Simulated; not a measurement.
# 8 CH3Cl in a periodic box: molecular dynamics

Purpose: to see how the packed molecules move, order and perhaps react. The start is relaxed first. Runs: 300 steps of 0.5 fs under a Langevin thermostat at 250 K; 400 steps of 0.5 fs under a Langevin thermostat at 250 K. The molecules were packed at random to 1.139 g/cm³.

All numbers below are computed with an electronic-structure code (DFT PBE+D3(BJ), plane waves, PAW, scalar-relativistic, no spin polarisation).

### 1 The structure to begin with

The cell holds 40 atoms (C8H24Cl8): a = 8.382 Å, b = 8.382 Å, c = 8.382 Å, α = 90.00°, β = 90.00°, γ = 90.00°.

The coordinates stand in the first input below.

### 2 Relaxing the start

The input, input.yaml:

```yaml
accuracy: low
crystal:
  lattice:
    - [8.381516, 0.0, 0.0]
    - [0.0, 8.381516, 0.0]
    - [0.0, 0.0, 8.381516]
  atoms:
    - { symbol: C, position: [0.1597786, 0.0942413, 0.6729404] }
    - { symbol: Cl, position: [0.3486441, 0.0526579, 0.7599337] }
    - { symbol: H, position: [0.1547002, 0.2200981, 0.6414947] }
    - { symbol: H, position: [0.1454428, 0.0212472, 0.5665409] }
    - { symbol: H, position: [0.066695, 0.066148, 0.7589678] }
    - { symbol: C, position: [0.1634573, 0.6100898, 0.8587088] }
    - { symbol: Cl, position: [0.1094777, 0.6311454, 1.0626943] }
    - { symbol: H, position: [0.2461575, 0.7050181, 0.8270257] }
    - { symbol: H, position: [0.2199901, 0.4944442, 0.8418369] }
    - { symbol: H, position: [0.0563773, 0.6182653, 0.7857599] }
    - { symbol: C, position: [0.846052, 0.1105686, 0.0750632] }
    - { symbol: Cl, position: [0.7579053, 0.0716316, 0.2639581] }
    - { symbol: H, position: [0.8383806, 0.2378071, 0.0504454] }
    - { symbol: H, position: [0.9703823, 0.0733258, 0.0781386] }
    - { symbol: H, position: [0.7818976, 0.0437656, -0.0159099] }
    - { symbol: C, position: [0.6761187, 0.6437836, 0.4204504] }
    - { symbol: Cl, position: [0.6841266, 0.7690506, 0.5913634] }
    - { symbol: H, position: [0.5605066, 0.5848319, 0.4168361] }
    - { symbol: H, position: [0.6922405, 0.7165312, 0.3141377] }
    - { symbol: H, position: [0.7708393, 0.5553723, 0.4285731] }
    - { symbol: C, position: [0.2831271, 0.4889812, 0.3389188] }
    - { symbol: Cl, position: [0.2810411, 0.4524313, 0.5477894] }
    - { symbol: H, position: [0.2884576, 0.6171028, 0.3186465] }
    - { symbol: H, position: [0.3873474, 0.4314315, 0.2871438] }
    - { symbol: H, position: [0.1748185, 0.4401803, 0.2865523] }
    - { symbol: C, position: [0.5415283, 0.5370651, 0.8864959] }
    - { symbol: Cl, position: [0.5321839, 0.6336153, 1.0750641] }
    - { symbol: H, position: [0.4389015, 0.5730949, 0.8156148] }
    - { symbol: H, position: [0.6513205, 0.5720337, 0.8266845] }
    - { symbol: H, position: [0.539929, 0.4085566, 0.9048677] }
    - { symbol: C, position: [0.2725078, 0.131106, 0.2942007] }
    - { symbol: Cl, position: [0.3835485, -0.0335166, 0.2197927] }
    - { symbol: H, position: [0.2029399, 0.1822387, 0.1972457] }
    - { symbol: H, position: [0.1934987, 0.0894603, 0.3884223] }
    - { symbol: H, position: [0.3549435, 0.2196766, 0.3412553] }
    - { symbol: C, position: [0.7882423, 0.3389415, 0.7315955] }
    - { symbol: Cl, position: [0.717934, 0.1434211, 0.773971] }
    - { symbol: H, position: [0.6887824, 0.4114051, 0.6902276] }
    - { symbol: H, position: [0.8384201, 0.3900315, 0.8398846] }
    - { symbol: H, position: [0.8794034, 0.3318499, 0.6394333] }
basis:
  ecutwfc: 420.0
kpoints:
  mp_grid: { grid: [1, 1, 1] }
hamiltonian:
  xc: pbe
  dispersion: d3bj
scf:
  occupations: { method: fermi_dirac, width: 0.05 }
  lower_state_search: "off"
relax:
  f_tol: 0.3
  max_steps: 15
  adjacent_minimum: "off"
```

On the command line:

```console
dft run input.yaml --threads 1 --pin off --max-ram 3072MiB --backend cpu --events-out ev --progress --plain --runs-dir out
```

Output (excerpt; [...] marks lines left out):

```text
Warning: RAYON_NUM_THREADS=1 ignored (pool sized by the plan → 1); use --threads N
[...]
Pseudopotentials: kind: paw
Pseudopotential: C, paw, valence charge 4, recommended cutoff 420 eV (normal), C.paw
Pseudopotential: Cl, paw, valence charge 7, recommended cutoff 420 eV (normal), Cl.paw
Pseudopotential: H, paw, valence charge 1, recommended cutoff 420 eV (normal), H.paw
Functional definition: PBE
[...]
Crystal: 40 atoms, lattice volume = 588.800 Å³
Basis set: ecut = 420 eV, 11513 PW (Γ), exchange–correlation on 120×120×120 points (8 copies of the dense FFT grid, shifted against one another)
Bands: 96, of which v1, the nominal top of the filled ones, is band 56 counted from 1 (55 counted from 0)
Symmetry: 1 space group operations
Space group: P1 (ITA 1), of the structure as read, at distance tolerance 8.4e-5 Å
k-points: 1
[...]
SCF iter   1: F=—  HF=-11034.391654 eV  |F-HF|=—  |Δ(HF+E_count)|=         —  Δρ=2.75e-3  dr2=6.28e-2  ethr=1.77e-3  ⟨swp⟩=6.0  Hψ=431  notcnv=0  defer=18
[...]
relax step   1: F+E_penalty+E_count = -11034.39101133 eV  Δ(F+E_penalty+E_count) = +0.000e0 eV  max|allowed force component| = 1.877e0 eV/Å  Δτ_max = 0.0000 Å  (6 SCF iters, dr2 threshold 1.00e-4 eV, accepted)
[...]
relax step   5: F+E_penalty+E_count = -11035.98218153 eV  Δ(F+E_penalty+E_count) = -2.335e-1 eV  max|allowed force component| = 3.295e-1 eV/Å  Δτ_max = 0.1958 Å  (8 SCF iters, accepted)
[...]
relax step   6: F+E_penalty+E_count = -11036.14619550 eV  Δ(F+E_penalty+E_count) = -1.640e-1 eV  max|allowed force component| = 3.934e-1 eV/Å  Δτ_max = 0.1949 Å  (8 SCF iters, accepted)
```

### 3 The log goes on: start relaxed

Output, continued:

```text
eigensolver tolerance schedule calibrated: the retry pair's looser diagonalisation under-reported the residual by θ = 0.08 (0.12/decade); ethr = c·dr2/N_el runs at the constant in force after the calibration composes with the one it found (an armed cap, an earlier calibration), c = 7.3e-2
preconditioner: auto → Resta (q_TF=auto, 2.069 Å⁻¹)  ε∞=2.4  [insulator: Δε(μ)=5.460 eV  Ē_g=13.930 eV  σ=0.050 eV  W_gap=1.00  n_scr=80 (ndim 8)  ℏωp=16.2 eV  f_vac=0.199  D(μ)=0.00/eV (n_scr^D=0)  ε∞_Penn≈2.4]
relax step   7: F+E_penalty+E_count = -11036.30294712 eV  Δ(F+E_penalty+E_count) = -1.568e-1 eV  max|allowed force component| = 3.668e-1 eV/Å  Δτ_max = 0.2000 Å  (5 SCF iters, dr2 threshold 1.00e-4 eV, accepted)
preconditioner: auto → Resta (q_TF=auto, 2.069 Å⁻¹)  ε∞=2.4  [insulator: Δε(μ)=5.523 eV  Ē_g=13.933 eV  σ=0.050 eV  W_gap=1.00  n_scr=80 (ndim 8)  ℏωp=16.2 eV  f_vac=0.196  D(μ)=0.00/eV (n_scr^D=0)  ε∞_Penn≈2.4]
relax step   8: F+E_penalty+E_count = -11036.44707500 eV  Δ(F+E_penalty+E_count) = -1.441e-1 eV  max|allowed force component| = 2.933e-1 eV/Å  Δτ_max = 0.2000 Å  (6 SCF iters, dr2 threshold 1.00e-4 eV, accepted)
preconditioner: auto → Resta (q_TF=auto, 2.069 Å⁻¹)  ε∞=2.4  [insulator: Δε(μ)=5.499 eV  Ē_g=13.928 eV  σ=0.050 eV  W_gap=1.00  n_scr=80 (ndim 8)  ℏωp=16.2 eV  f_vac=0.198  D(μ)=0.00/eV (n_scr^D=0)  ε∞_Penn≈2.4]
relax step   9: F+E_penalty+E_count = -11036.44707574 eV  Δ(F+E_penalty+E_count) = -7.421e-7 eV  max|allowed force component| = 2.933e-1 eV/Å  Δτ_max = 0.0000 Å  (4 SCF iters, accepted)
preconditioner: auto → Resta (q_TF=auto, 2.069 Å⁻¹)  ε∞=2.4  [insulator: Δε(μ)=5.548 eV  Ē_g=13.920 eV  σ=0.050 eV  W_gap=1.00  n_scr=80 (ndim 8)  ℏωp=16.2 eV  f_vac=0.195  D(μ)=0.00/eV (n_scr^D=0)  ε∞_Penn≈2.4]
relax step  10: F+E_penalty+E_count = -11036.57652912 eV  Δ(F+E_penalty+E_count) = -1.295e-1 eV  max|allowed force component| = 2.449e-1 eV/Å  Δτ_max = 0.1902 Å  (8 SCF iters, accepted)
preconditioner: auto → Resta (q_TF=auto, 2.069 Å⁻¹)  ε∞=2.4  [insulator: Δε(μ)=5.566 eV  Ē_g=13.923 eV  σ=0.050 eV  W_gap=1.00  n_scr=80 (ndim 8)  ℏωp=16.2 eV  f_vac=0.194  D(μ)=0.00/eV (n_scr^D=0)  ε∞_Penn≈2.4]
relax step  11: F+E_penalty+E_count = -11036.68481146 eV  Δ(F+E_penalty+E_count) = -1.083e-1 eV  max|allowed force component| = 2.929e-1 eV/Å  Δτ_max = 0.1903 Å  (8 SCF iters, accepted)
preconditioner: auto → Resta (q_TF=auto, 2.069 Å⁻¹)  ε∞=2.4  [insulator: Δε(μ)=5.588 eV  Ē_g=13.919 eV  σ=0.050 eV  W_gap=1.00  n_scr=80 (ndim 8)  ℏωp=16.2 eV  f_vac=0.196  D(μ)=0.00/eV (n_scr^D=0)  ε∞_Penn≈2.4]
relax step  12: F+E_penalty+E_count = -11036.75613942 eV  Δ(F+E_penalty+E_count) = -7.133e-2 eV  max|allowed force component| = 2.060e-1 eV/Å  Δτ_max = 0.1999 Å  (8 SCF iters, accepted)
Free energy (F): -11036.756139 eV
Harris-Foulkes:  -11036.756139 eV  (|F-HF|=1.74e-8)
Internal energy: -11036.756139 eV  (E = F + TS)
E sigma→0 (E₀):  -11036.756139 eV
Fermi energy:    0.804450 eV
--- Per-component energies (eV) ---
  E_band       = -804.541044
  E_kinetic    = 2334.645312
  E_local      = -5385.617624  (includes V_loc(G=0)·N_el)
  E_nonlocal   = 485.978732
  E_hartree    = 1763.456439
  E_xc         = -1451.182985
  E_vxc        = -1721.541059  (∫ρ·V_xc dr)
  E_paw        = -6081.474232  (= ΣΔE_a)
  E_vpaw       = -44.887973  (= ΣTr[D̂ρ^β])
  E_aug_tail   = -0.032373  (compensation charges beyond the density's cutoff)
  E_ewald      = -2700.354017
  E_disp       = -2.175391  (pairwise vdW)
  E_smearing   = -0.000000  (= −TS)
  E_closure    = -0.000000  (closes the sum)
  Σ components = -11036.756139   (vs F -11036.756139, Δ=0.00e0)
--- Forces (eV/Å), atoms counted from 1 ---
  atom   1  C      0.05961545    -0.02324772     0.02533846
  atom   2  Cl    -0.00243570    -0.01557810    -0.02274956
  atom   3  H      0.01561525    -0.00886616     0.01225228
  atom   4  H      0.03088025     0.03611311     0.04638211
  atom   5  H      0.06077870     0.01536501    -0.06728858
  atom   6  C     -0.02537639     0.11027487    -0.04792175
  atom   7  Cl     0.04767841    -0.01419023    -0.06989507
  atom   8  H     -0.12968688    -0.13178174    -0.04966761
  atom   9  H     -0.00422263     0.00605720     0.01019222
  atom  10  H      0.10426184    -0.01194939     0.19908081
  atom  11  C     -0.00883928    -0.04557296    -0.07872107
  atom  12  Cl     0.02525266    -0.00007023    -0.06328592
  atom  13  H     -0.00313147    -0.01167223     0.00193317
  atom  14  H     -0.07715855     0.02489779     0.01582161
  atom  15  H      0.03495314     0.02382134     0.01505201
  atom  16  C      0.13059644     0.03720857    -0.08455563
  atom  17  Cl    -0.04781072     0.05611868    -0.17004981
  atom  18  H      0.00277268    -0.00168550     0.01881751
  atom  19  H      0.03925764    -0.16620525     0.10783958
  atom  20  H     -0.09076162     0.16283849     0.12178249
  atom  21  C     -0.01855894    -0.07433432     0.01207855
  atom  22  Cl    -0.06030306     0.04258012    -0.09788210
  atom  23  H     -0.00973613    -0.01941930     0.01319981
  atom  24  H     -0.12544932     0.04958574     0.10484313
  atom  25  H      0.10245670     0.04376178     0.01195023
[...]
  atom  26  C      0.00175184     0.00258466     0.00364468
  atom  27  Cl     0.03371004    -0.02955554    -0.02060152
  atom  28  H     -0.00296313     0.00066381     0.01281174
  atom  29  H     -0.00490754    -0.01770726    -0.00829292
  atom  30  H      0.00750901     0.02430442    -0.00908323
  atom  31  C      0.01949538     0.18211378     0.03149135
  atom  32  Cl     0.02342182     0.04516761    -0.00608362
  atom  33  H      0.00978166    -0.15718561     0.20601863
  atom  34  H      0.11321441     0.03652781    -0.05503718
  atom  35  H     -0.16881387    -0.06896265    -0.17840383
  atom  36  C     -0.00728355    -0.00131919    -0.03332531
  atom  37  Cl    -0.09222288    -0.02599596     0.07998717
  atom  38  H      0.06366359    -0.03464755     0.01745395
  atom  39  H     -0.01565606    -0.02776361    -0.03179975
  atom  40  H     -0.03127863    -0.01212017     0.02679233
  max |Σ_I F_I| component: 1.54e-4 eV/Å
--- Relaxed structure (12 steps of the walk, 12 accepted, 0 SCFs on fresh bases) ---
  F+E_penalty+E_count = -11036.75613942 eV   max|allowed force component| = 2.060e-1 eV/Å
  atoms:
    - { symbol: C, position: [0.18906050327798882, 0.06606081531254898, 0.7098876673085457] }
    - { symbol: Cl, position: [0.40474775001831054, 0.06817683916073873, 0.7193799820578433] }
    - { symbol: H, position: [0.1509926173965596, 0.18355724483567873, 0.6685023133544695] }
    - { symbol: H, position: [0.1520802249655564, -0.02648123784843599, 0.6255180570539651] }
    - { symbol: H, position: [0.14213305824653624, 0.04055059686243353, 0.8291817294332554] }
    - { symbol: C, position: [0.13503009747216244, 0.6162607847644946, 0.9027695788833113] }
    - { symbol: Cl, position: [-0.041679848313132456, 0.624945329733711, 1.0247270908799706] }
    - { symbol: H, position: [0.21535524479375998, 0.712913056893772, 0.9404761641987144] }
    - { symbol: H, position: [0.19127361766392112, 0.5001168327944941, 0.9215389779012128] }
    - { symbol: H, position: [0.09858414763124956, 0.6294949536391501, 0.7774745283952059] }
    - { symbol: C, position: [0.8159790863597771, 0.11101149805071327, 0.0791337724769754] }
    - { symbol: Cl, position: [0.7981325912121348, 0.10502325136030188, 0.29412026342340963] }
    - { symbol: H, position: [0.8182076154065709, 0.23619075688822863, 0.042778781499757036] }
    - { symbol: H, position: [0.9269409270899686, 0.05023702016681902, 0.04632410551265485] }
    - { symbol: H, position: [0.7130687808266338, 0.04906911692633215, 0.028040573975291718] }
    - { symbol: C, position: [0.7287233248861109, 0.6791089120694254, 0.4256949272150322] }
    - { symbol: Cl, position: [0.8282132049453088, 0.7015899810292601, 0.6158622120630471] }
    - { symbol: H, position: [0.6088702236793916, 0.6331851243715502, 0.44896782739156854] }
    - { symbol: H, position: [0.7239913441016034, 0.7968554877921201, 0.3684595924299043] }
    - { symbol: H, position: [0.7973736111132705, 0.5938869637998748, 0.353416461382773] }
    - { symbol: C, position: [0.2171570371482102, 0.5282359628952287, 0.350468567556571] }
    - { symbol: Cl, position: [0.3159102757384335, 0.4714155746639136, 0.5329775503653431] }
    - { symbol: H, position: [0.20842753066267253, 0.6584333303922499, 0.346836515736871] }
    - { symbol: H, position: [0.2910951829505527, 0.4859293917971233, 0.25132317526996595] }
    - { symbol: H, position: [0.09847889493796727, 0.4732011151623292, 0.34896505063244254] }
    - { symbol: C, position: [0.5550488750711943, 0.5267783019353126, 0.8929888623989343] }
    - { symbol: Cl, position: [0.5280535607821736, 0.6128557182903566, 1.0864798142682641] }
    - { symbol: H, position: [0.4714160631159621, 0.5836954484575115, 0.81058554438268] }
    - { symbol: H, position: [0.6772912002102564, 0.5526921300973281, 0.8563345635535711] }
    - { symbol: H, position: [0.5331688969693402, 0.3982415525959153, 0.9007705325925554] }
    - { symbol: C, position: [0.2517429087030264, 0.12199713924816294, 0.27584430821436606] }
    - { symbol: Cl, position: [0.3100716328155363, -0.0661910405612141, 0.1933891407979425] }
    - { symbol: H, position: [0.2529028619507516, 0.21043442445254054, 0.1786542951346774] }
    - { symbol: H, position: [0.13096576304606172, 0.10962221749545537, 0.3248349227694377] }
    - { symbol: H, position: [0.3379772636058843, 0.15451582860512633, 0.3694119184657286] }
    - { symbol: C, position: [0.8232611059595469, 0.31601837828301516, 0.6505719778665173] }
    - { symbol: Cl, position: [0.8119992670480383, 0.10149227221807978, 0.6733979340257572] }
    - { symbol: H, position: [0.7042187078842185, 0.35876286687644854, 0.6185644698521652] }
    - { symbol: H, position: [0.8635403899755095, 0.36797268536011035, 0.7631808048280904] }
    - { symbol: H, position: [0.9082400586509823, 0.3412737731317955, 0.5549311444512124] }
```

It took 50 s on 1 thread of Arm Neoverse V1, shared host; peak memory 0.52 GiB.

Relaxation path:

```
step  energy from step 1 (eV/cell)  largest force component (eV/Å)
   1                        0.0000                          1.8771
   2                       -0.5882                          0.6913
   3                       -1.0350                          0.3266
   4                       -1.3577                          0.3740
   5                       -1.5912                          0.3295
   6                       -1.7552                          0.3934
   7                       -1.9119                          0.3668
   8                       -2.0561                          0.2933
   9                       -2.0561                          0.2933
  10                       -2.1855                          0.2449
  11                       -2.2938                          0.2929
  12                       -2.3651                          0.2060
```

Step 1 is the start. Step 9 solves the same geometry again.

The atom that moved most is Cl17, by 1.35 Å.

[end of part 1 of 3]
